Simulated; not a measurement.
**CuI: how the settings move a single-point run**

Question: which choices in the input matter for CuI? The cell is built on a prototype (CsCl type) and needn't be the phase found in nature.

Method: reference: DFT, PBEsol, plane waves, PAW.

3 further runs of the same task are left out: 3 that didn't finish.

## (1) The system as given

Symmetry: Pm-3m, No. 221, cubic system. Conventional cell: a = 3.661 Å, b = 3.661 Å, c = 3.661 Å, α = 90.00°, β = 90.00°, γ = 90.00°. Cu (site symmetry m-3m) is surrounded by 8 I at 3.17 Å. Around I (site symmetry m-3m) lie 8 Cu at 3.17 Å.

Structure file:

```xyz
2
Lattice="3.6614 0.0000 0.0000 0.0000 3.6614 0.0000 0.0000 0.0000 3.6614" Properties=species:S:1:pos:R:3 pbc="T T T"
Cu    0.0000    0.0000    0.0000
I     1.8307    1.8307    1.8307
```

## (2) Baseline

The input, input.yaml:

```yaml
crystal:
  lattice:
    - [3.6613896554, 0.0, 0.0]
    - [0.0, 3.6613896554, 0.0]
    - [0.0, 0.0, 3.6613896554]
  atoms:
    - { symbol: Cu, position: [0.0, 0.0, 0.0] }
    - { symbol: I, position: [0.5, 0.5, 0.5] }
kpoints:
  mp_grid: { grid: [6, 6, 6] }
hamiltonian:
  xc: pbesol
scf:
  occupations: { method: fermi_dirac, width: 0.02 }
  n_extra_bands: 4
output:
  forces: true
  stress: true
  eigenvalues: true
```

Launch:

```console
dft run input.yaml --threads 4 --pin off --max-ram 3686MiB --backend cpu --events-out ev --progress --plain --runs-dir out
```

Output (excerpt; [...] marks lines left out):

```text
Warning: RAYON_NUM_THREADS=4 ignored (pool sized by the plan → 4); use --threads N
scf.n_extra_bands = 4 over 18 filled bands (N_el = 36.0): the run solves 22 bands
[...]
Pseudopotentials: kind: paw
Pseudopotential: Cu, paw, valence charge 19, recommended cutoff 420 eV (normal), Cu.paw
Pseudopotential: I, paw, valence charge 17, recommended cutoff 420 eV (normal), I.paw
Functional definition: PBEsol
[...]
Crystal: 2 atoms, lattice volume = 49.084 Å³
Basis set: ecut = 420 eV, 949 PW (Γ), exchange–correlation on 50×50×50 points (8 copies of the dense FFT grid, shifted against one another)
Bands: 22, of which v1, the nominal top of the filled ones, is band 18 counted from 1 (17 counted from 0)
Symmetry: 48 space group operations
Space group: Pm-3m (ITA 221), of the structure as read, at distance tolerance 3.7e-5 Å
k-points: 20 of 216
[...]
SCF iter   1: F=—  HF=-14019.815431 eV  |F-HF|=—  |Δ(HF+E_count)|=         —  Δρ=3.80e-3  dr2=3.37e-3  ethr=1.77e-3  ⟨swp⟩=5.9  Hψ=2079  notcnv=0
[...]
SCF iter   7: F=-14019.813068 eV  HF=-14019.813068 eV  |F-HF|=6.22e-9  |Δ(HF+E_count)|=   4.21e-8  Δρ=8.64e-6  dr2=1.76e-8  ethr=2.78e-10  ⟨swp⟩=4.0  Hψ=2030  notcnv=0
[...]
SCF converged after 7 iterations
Free energy (F): -14019.813068 eV
[...]
E sigma→0 (E₀):  -14019.812136 eV
Entropy (-TS):   -0.001863 eV (-0.932 meV/atom)
Fermi energy:    9.664474 eV
[...]
--- Forces (eV/Å), atoms counted from 1 ---
  atom   1  Cu    -0.00000000     0.00000000    -0.00000000
  atom   2  I      0.00000000    -0.00000000     0.00000000
[...]
--- Stress (GPa, compression-positive) ---
       -3.614796       0.000000       0.000000
        0.000000      -3.614796       0.000000
        0.000000       0.000000      -3.614796
  P = ⅓ Tr σ = -3.6148 GPa (-36.148 kbar)
--- Band table (eV; the first three rows and the last of 20) ---
  k-point 0: bands = ["-101.3620", "-58.9371", "-58.9371", "-58.9371", "-35.4160", "-35.4160", "-35.4080", "-35.4080", "-35.4080", "-4.1426", "7.7076", "7.7076", "8.1054", "8.1054", "8.1054", "8.1224", "8.1224", "8.1224", "9.2040", "15.1364", "15.1364", "19.7299"]
[...]
```

Run time: 2.8 s. Hardware: 4 threads of an x86-64 CPU, shared host; peak memory 0.35 GiB.

## (3) Variant: occupations.method cold, occupations.width 0.001

input.yaml, as its differences from that of step 2:

```diff
@@ -13,3 +13,3 @@
 scf:
-  occupations: { method: fermi_dirac, width: 0.02 }
+  occupations: { method: cold, width: 0.001 }
   n_extra_bands: 4
```

Launch:

```console
dft run input.yaml --threads 4 --pin off --max-ram 3686MiB --backend cpu --events-out ev --progress --plain --runs-dir out
```

Output (excerpt; [...] marks lines left out):

```text
Warning: RAYON_NUM_THREADS=4 ignored (pool sized by the plan → 4); use --threads N
scf.n_extra_bands = 4 over 18 filled bands (N_el = 36.0): the run solves 22 bands
[...]
[... 4 set-up lines as earlier in the session ...]
[...]
Crystal: 2 atoms, lattice volume = 49.084 Å³
Basis set: ecut = 420 eV, 949 PW (Γ), exchange–correlation on 50×50×50 points (8 copies of the dense FFT grid, shifted against one another)
Bands: 22, of which v1, the nominal top of the filled ones, is band 18 counted from 1 (17 counted from 0)
[... 2 set-up lines as earlier in the session ...]
k-points: 20 of 216
[...]
SCF iter   7: F=-14019.811531 eV  HF=-14019.811531 eV  |F-HF|=1.02e-9  |Δ(HF+E_count)|=   4.42e-9  S|Δr|=    0.00e0  Δρ=5.69e-6  dr2=7.77e-9  ethr=2.78e-10  ⟨swp⟩=3.2  Hψ=1614  notcnv=0
[...]
SCF converged after 7 iterations
Stability not checked: this state was not tested for a lower state beside it, because cold or Methfessel-Paxton smearing, or corrected tetrahedra, fill the levels in a way that the test cannot read (fill_not_monotonic; see scf.lower_state_search)
Free energy (F): -14019.811531 eV
[...]
E sigma→0 (E₀):  -14019.811527 eV
Entropy (-TS):   -0.000014 eV (-0.007 meV/atom)
Fermi energy:    9.655297 eV
[...]
--- Forces (eV/Å), atoms counted from 1 ---
  atom   1  Cu    -0.00000000     0.00000000    -0.00000000
  atom   2  I      0.00000000     0.00000000     0.00000000
[...]
--- Stress (GPa, compression-positive) ---
       -3.614779      -0.000000       0.000000
        0.000000      -3.614779       0.000000
        0.000000       0.000000      -3.614779
  P = ⅓ Tr σ = -3.6148 GPa (-36.148 kbar)
--- Band table (eV; the first three rows and the last of 20) ---
[... band rows left out ...]
[...]
```

Wall time 2.5 s (4 threads of an x86-64 CPU, shared host); peak memory 0.36 GiB.

Changing the smearing leaves the energy as it was (+0.3 meV/atom).

## (4) Variant: occupations.width 0.001

input.yaml, as its differences from that of step 2:

```diff
@@ -13,3 +13,3 @@
 scf:
-  occupations: { method: fermi_dirac, width: 0.02 }
+  occupations: { method: fermi_dirac, width: 0.001 }
   n_extra_bands: 4
```

Launch:

```console
dft run input.yaml --threads 4 --pin off --max-ram 3686MiB --backend cpu --events-out ev --progress --plain --runs-dir out
```

Output (excerpt; [...] marks lines left out):

```text
Warning: RAYON_NUM_THREADS=4 ignored (pool sized by the plan → 4); use --threads N
scf.n_extra_bands = 4 over 18 filled bands (N_el = 36.0): the run solves 22 bands
[...]
[... 4 set-up lines as earlier in the session ...]
[...]
Crystal: 2 atoms, lattice volume = 49.084 Å³
Basis set: ecut = 420 eV, 949 PW (Γ), exchange–correlation on 50×50×50 points (8 copies of the dense FFT grid, shifted against one another)
Bands: 22, of which v1, the nominal top of the filled ones, is band 18 counted from 1 (17 counted from 0)
[... 2 set-up lines as earlier in the session ...]
k-points: 20 of 216
[...]
SCF iter   1: F=—  HF=-14019.813970 eV  |F-HF|=—  |Δ(HF+E_count)|=         —  Δρ=3.84e-3  dr2=3.46e-3  ethr=1.77e-3  ⟨swp⟩=5.8  Hψ=2081  notcnv=0
[...]
SCF iter   7: F=-14019.811589 eV  HF=-14019.811589 eV  |F-HF|=1.02e-9  |Δ(HF+E_count)|=   4.40e-9  Δρ=5.69e-6  dr2=7.77e-9  ethr=2.78e-10  ⟨swp⟩=3.2  Hψ=1614  notcnv=0
[...]
SCF converged after 7 iterations
Free energy (F): -14019.811589 eV
[...]
E sigma→0 (E₀):  -14019.811553 eV
Entropy (-TS):   -0.000071 eV (-0.035 meV/atom)
Fermi energy:    9.655628 eV
[...]
--- Forces (eV/Å), atoms counted from 1 ---
  atom   1  Cu    -0.00000000     0.00000000     0.00000000
  atom   2  I      0.00000000     0.00000000     0.00000000
[...]
--- Stress (GPa, compression-positive) ---
       -3.614779       0.000000       0.000000
       -0.000000      -3.614779       0.000000
        0.000000       0.000000      -3.614779
  P = ⅓ Tr σ = -3.6148 GPa (-36.148 kbar)
--- Band table (eV; the first three rows and the last of 20) ---
[... band rows left out ...]
[...]
```

Wall time 2.5 s (4 threads of an x86-64 CPU, shared host); peak memory 0.36 GiB.

Changing the smearing leaves the energy as it was (+0.3 meV/atom).

## (5) Changing settings: occupations.method cold, occupations.width 0.5

input.yaml, as its differences from that of step 2:

```diff
@@ -13,3 +13,3 @@
 scf:
-  occupations: { method: fermi_dirac, width: 0.02 }
+  occupations: { method: cold, width: 0.5 }
   n_extra_bands: 4
```

Launch:

```console
dft run input.yaml --threads 4 --pin off --max-ram 3686MiB --backend cpu --events-out ev --progress --plain --runs-dir out
```

Output (excerpt; [...] marks lines left out):

```text
Warning: RAYON_NUM_THREADS=4 ignored (pool sized by the plan → 4); use --threads N
scf.n_extra_bands = 4 over 18 filled bands (N_el = 36.0): the run solves 22 bands
[...]
[... 4 set-up lines as earlier in the session ...]
[...]
Crystal: 2 atoms, lattice volume = 49.084 Å³
Basis set: ecut = 420 eV, 949 PW (Γ), exchange–correlation on 50×50×50 points (8 copies of the dense FFT grid, shifted against one another)
Bands: 22, of which v1, the nominal top of the filled ones, is band 18 counted from 1 (17 counted from 0)
[... 2 set-up lines as earlier in the session ...]
k-points: 20 of 216
[...]
SCF iter   7: F=-14019.767770 eV  HF=-14019.767770 eV  |F-HF|=1.27e-9  |Δ(HF+E_count)|=  6.88e-10  S|Δr|=    0.00e0  Δρ=1.15e-5  dr2=7.23e-8  ethr=2.78e-10  ⟨swp⟩=7.3  Hψ=2185  notcnv=0
[...]
SCF converged after 7 iterations
Stability not checked: this state was not tested for a lower state beside it, because cold or Methfessel-Paxton smearing, or corrected tetrahedra, fill the levels in a way that the test cannot read (fill_not_monotonic; see scf.lower_state_search)
Free energy (F): -14019.767770 eV
[...]
E sigma→0 (E₀):  -14019.805580 eV
Entropy (-TS):   0.113429 eV (56.714 meV/atom)
Fermi energy:    9.716692 eV
[...]
--- Forces (eV/Å), atoms counted from 1 ---
  atom   1  Cu    -0.00000000     0.00000000    -0.00000000
  atom   2  I      0.00000000     0.00000000     0.00000000
[...]
--- Stress (GPa, compression-positive) ---
       -4.311012      -0.000000       0.000000
       -0.000000      -4.311012       0.000000
        0.000000       0.000000      -4.311012
  P = ⅓ Tr σ = -4.3110 GPa (-43.110 kbar)
--- Band table (eV; the first three rows and the last of 20) ---
[... band rows left out ...]
[...]
```

Run time: 2.4 s. Hardware: 4 threads of an x86-64 CPU, shared host; peak memory 0.36 GiB.

Changing the smearing moves the energy by +3.3 meV/atom (σ→0 values), and the pressure goes from -3.6 to -4.3 GPa.

## (6) Variant: ecutwfc 300

input.yaml, as its differences from that of step 2:

```diff
@@ -19 +19,3 @@
   eigenvalues: true
+basis:
+  ecutwfc: 300
```

Launch:

```console
dft run input.yaml --threads 4 --pin off --max-ram 3686MiB --backend cpu --events-out ev --progress --plain --runs-dir out
```

Output (excerpt; [...] marks lines left out):

```text
Warning: basis.ecutwfc = 300 eV is below the records' recommended 420 eV, and the density's cutoff is lower with it unless basis.ecutrho_ratio is high enough to keep the records' density cutoff: compare with a run at a higher cutoff
Warning: RAYON_NUM_THREADS=4 ignored (pool sized by the plan → 4); use --threads N
scf.n_extra_bands = 4 over 18 filled bands (N_el = 36.0): the run solves 22 bands
[...]
[... 4 set-up lines as earlier in the session ...]
[...]
Crystal: 2 atoms, lattice volume = 49.084 Å³
Basis set: ecut = 300 eV, 587 PW (Γ), exchange–correlation on 48×48×48 points (8 copies of the dense FFT grid, shifted against one another)
Bands: 22, of which v1, the nominal top of the filled ones, is band 18 counted from 1 (17 counted from 0)
[... 2 set-up lines as earlier in the session ...]
k-points: 20 of 216
[...]
SCF iter   1: F=—  HF=-14019.535917 eV  |F-HF|=—  |Δ(HF+E_count)|=         —  Δρ=6.08e-3  dr2=7.29e-3  ethr=1.77e-3  ⟨swp⟩=5.6  Hψ=2029  notcnv=0
[...]
SCF iter   7: F=-14019.516767 eV  HF=-14019.516767 eV  |F-HF|=3.67e-9  |Δ(HF+E_count)|=   7.03e-9  Δρ=7.06e-6  dr2=3.12e-8  ethr=2.78e-10  ⟨swp⟩=5.0  Hψ=1769  notcnv=0
[...]
SCF converged after 7 iterations
Free energy (F): -14019.516767 eV
[...]
E sigma→0 (E₀):  -14019.515807 eV
Entropy (-TS):   -0.001920 eV (-0.960 meV/atom)
Fermi energy:    9.630362 eV
[...]
--- Forces (eV/Å), atoms counted from 1 ---
  atom   1  Cu     0.00000000     0.00000000     0.00000000
  atom   2  I      0.00000000     0.00000000     0.00000000
[...]
--- Stress (GPa, compression-positive) ---
       -3.585978       0.000000       0.000000
        0.000000      -3.585978       0.000000
        0.000000       0.000000      -3.585978
  P = ⅓ Tr σ = -3.5860 GPa (-35.860 kbar)
--- Band table (eV; the first three rows and the last of 20) ---
[... band rows left out ...]
[...]
```

It took 1.8 s on 4 threads of an x86-64 CPU, shared host; peak memory 0.34 GiB.

Changing the cutoff moves the energy by +148.2 meV/atom. The lower cutoff gives the higher energy: the smaller basis describes the state less well. The log warns that the cutoff is under what these potentials recommend, so the shift is basis error. Cost: 1.8 s against 2.8 s.

## (7) Changed: mp_grid.grid [3, 3, 3]

input.yaml, as its differences from that of step 2:

```diff
@@ -9,3 +9,3 @@
 kpoints:
-  mp_grid: { grid: [6, 6, 6] }
+  mp_grid: { grid: [3, 3, 3] }
 hamiltonian:
```

Launch:

```console
dft run input.yaml --threads 4 --pin off --max-ram 3686MiB --backend cpu --events-out ev --progress --plain --runs-dir out
```

Output (excerpt; [...] marks lines left out):

```text
Warning: RAYON_NUM_THREADS=4 ignored (pool sized by the plan → 4); use --threads N
scf.n_extra_bands = 4 over 18 filled bands (N_el = 36.0): the run solves 22 bands
[...]
[... 4 set-up lines as earlier in the session ...]
[...]
Crystal: 2 atoms, lattice volume = 49.084 Å³
Basis set: ecut = 420 eV, 949 PW (Γ), exchange–correlation on 50×50×50 points (8 copies of the dense FFT grid, shifted against one another)
Bands: 22, of which v1, the nominal top of the filled ones, is band 18 counted from 1 (17 counted from 0)
[... 2 set-up lines as earlier in the session ...]
k-points: 4 of 27
[...]
SCF iter   1: F=—  HF=-14019.550560 eV  |F-HF|=—  |Δ(HF+E_count)|=         —  Δρ=4.54e-3  dr2=1.20e-2  ethr=1.77e-3  ⟨swp⟩=6.0  Hψ=410  notcnv=0
[...]
SCF iter   7: F=-14019.545978 eV  HF=-14019.545978 eV  |F-HF|=1.20e-9  |Δ(HF+E_count)|=   1.75e-7  Δρ=5.23e-6  dr2=1.12e-8  ethr=2.78e-10  ⟨swp⟩=4.8  Hψ=449  notcnv=0
[...]
SCF converged after 7 iterations
Free energy (F): -14019.545978 eV
[...]
E sigma→0 (E₀):  -14019.543421 eV
Entropy (-TS):   -0.005115 eV (-2.557 meV/atom)
Fermi energy:    9.589262 eV
[...]
--- Forces (eV/Å), atoms counted from 1 ---
  atom   1  Cu    -0.00000000    -0.00000000    -0.00000000
  atom   2  I      0.00000000     0.00000000     0.00000000
[...]
--- Stress (GPa, compression-positive) ---
       -1.097582      -0.000000       0.000000
        0.000000      -1.097582       0.000000
        0.000000       0.000000      -1.097582
  P = ⅓ Tr σ = -1.0976 GPa (-10.976 kbar)
--- Band table (eV) ---
  k-point 0: bands = ["-101.3738", "-58.9504", "-58.9504", "-58.9504", "-35.2376", "-35.2376", "-35.2276", "-35.2276", "-35.2276", "-4.0601", "7.6896", "7.6896", "8.1054", "8.1054", "8.1054", "8.1701", "8.1701", "8.1701", "9.2107", "15.1606", "15.1606", "19.7395"]
[...]
```

Wall time 2 s (4 threads of an x86-64 CPU, shared host); peak memory 0.33 GiB.

Changing the k-point mesh moves the energy by +133.5 meV/atom, and the pressure goes from -3.6 to -1.1 GPa. Sampling errors of the energy have no fixed sign.

## (8) The same system, input altered

input.yaml, as its differences from that of step 2:

```diff
@@ -15,2 +15,4 @@
   n_extra_bands: 4
+  mixing: { beta: 1.0 }
+  max_iter: 79
 output:
```

Launch:

```console
dft run input.yaml --threads 4 --pin off --max-ram 3686MiB --backend cpu --events-out ev --progress --plain --runs-dir out
```

Output (excerpt; [...] marks lines left out):

```text
Warning: RAYON_NUM_THREADS=4 ignored (pool sized by the plan → 4); use --threads N
scf.n_extra_bands = 4 over 18 filled bands (N_el = 36.0): the run solves 22 bands
[...]
[... 4 set-up lines as earlier in the session ...]
[...]
Crystal: 2 atoms, lattice volume = 49.084 Å³
Basis set: ecut = 420 eV, 949 PW (Γ), exchange–correlation on 50×50×50 points (8 copies of the dense FFT grid, shifted against one another)
Bands: 22, of which v1, the nominal top of the filled ones, is band 18 counted from 1 (17 counted from 0)
[... 2 set-up lines as earlier in the session ...]
k-points: 20 of 216
[...]
SCF iter   1: F=—  HF=-14019.815431 eV  |F-HF|=—  |Δ(HF+E_count)|=         —  Δρ=3.80e-3  dr2=3.37e-3  ethr=1.77e-3  ⟨swp⟩=5.9  Hψ=2079  notcnv=0
[...]
SCF iter   7: F=-14019.813068 eV  HF=-14019.813068 eV  |F-HF|=3.49e-9  |Δ(HF+E_count)|=   8.66e-8  Δρ=8.25e-6  dr2=2.11e-8  ethr=2.78e-10  ⟨swp⟩=4.0  Hψ=2076  notcnv=0
[...]
SCF converged after 7 iterations
Free energy (F): -14019.813068 eV
[...]
E sigma→0 (E₀):  -14019.812136 eV
Entropy (-TS):   -0.001863 eV (-0.932 meV/atom)
Fermi energy:    9.664498 eV
[...]
--- Forces (eV/Å), atoms counted from 1 ---
  atom   1  Cu    -0.00000000     0.00000000    -0.00000000
  atom   2  I      0.00000000     0.00000000    -0.00000000
[...]
--- Stress (GPa, compression-positive) ---
       -3.614810       0.000000       0.000000
        0.000000      -3.614810       0.000000
        0.000000       0.000000      -3.614810
  P = ⅓ Tr σ = -3.6148 GPa (-36.148 kbar)
--- Band table (eV; the first three rows and the last of 20) ---
[... band rows left out ...]
[...]
```

Run time: 2.1 s. Hardware: 4 threads of an x86-64 CPU, shared host; peak memory 0.35 GiB.

## (9) A look at that input

This run ends as converged. Convergence says nothing about whether the input makes sense.

The suspect setting: scf.mixing.beta is 1.0. The risk: mixing too aggressive. Here it converged all the same; such a setting changes the road, not the converged state.

The way back: delete scf.mixing.beta (the default then holds).

Energy and cycle count are those of the reference, so the change (mixing) left the result and the number of cycles as they were.

## (10) Side by side

```csv
run,ending,energy change,pressure (GPa),gap (eV),force (eV/Å),cycles,time
reference,converged,0,-3.6,0.00,0.00,7,2.8 s
"1: occupations.method cold, occupations.width 0.001",converged,+0.3 meV/atom (σ→0),-3.6,0.00,0.00,7,2.5 s
2: occupations.width 0.001,converged,+0.3 meV/atom (σ→0),-3.6,0.00,0.00,7,2.5 s
"3: occupations.method cold, occupations.width 0.5",converged,+3.3 meV/atom (σ→0),-4.3,0.00,0.00,7,2.4 s
4: ecutwfc 300,converged,+148.2 meV/atom,-3.6,0.00,0.00,7,1.8 s
"5: mp_grid.grid [3, 3, 3]",converged,+133.5 meV/atom,-1.1,0.00,0.00,7,2 s
6: mixing.beta 1.0,converged,0.0 meV/atom,-3.6,0.00,0.00,7,2.1 s
```

Residual by cycle in the longest SCF loop of each run; runs are numbered as in the table. The quantity is the density residual dr2, in eV.

```csv
cycle,reference,run 1,run 2,run 3,run 4,run 5,run 6
1,0.00337,0.00346,0.00346,0.0148,0.00729,0.012,0.00337
2,0.00459,0.00461,0.00461,0.00728,0.11,0.00726,0.0346
3,1.2e-4,1.2e-4,1.2e-4,6.8e-4,0.00336,0.00238,4.3e-4
4,1.5e-5,1.2e-5,1.2e-5,4.5e-5,1.2e-4,3.1e-4,4.1e-6
5,1.4e-6,7.6e-7,7.6e-7,1.2e-5,1.1e-5,1.9e-5,2.0e-6
6,9.1e-7,4.4e-7,4.4e-7,5.6e-7,4.4e-7,9.7e-7,4.7e-7
7,1.8e-8,7.8e-9,7.8e-9,7.2e-8,3.1e-8,1.1e-8,2.1e-8
```

Run 4 ran under the cutoff that the potentials recommend, as the log warns, so basis error is mixed into its values.
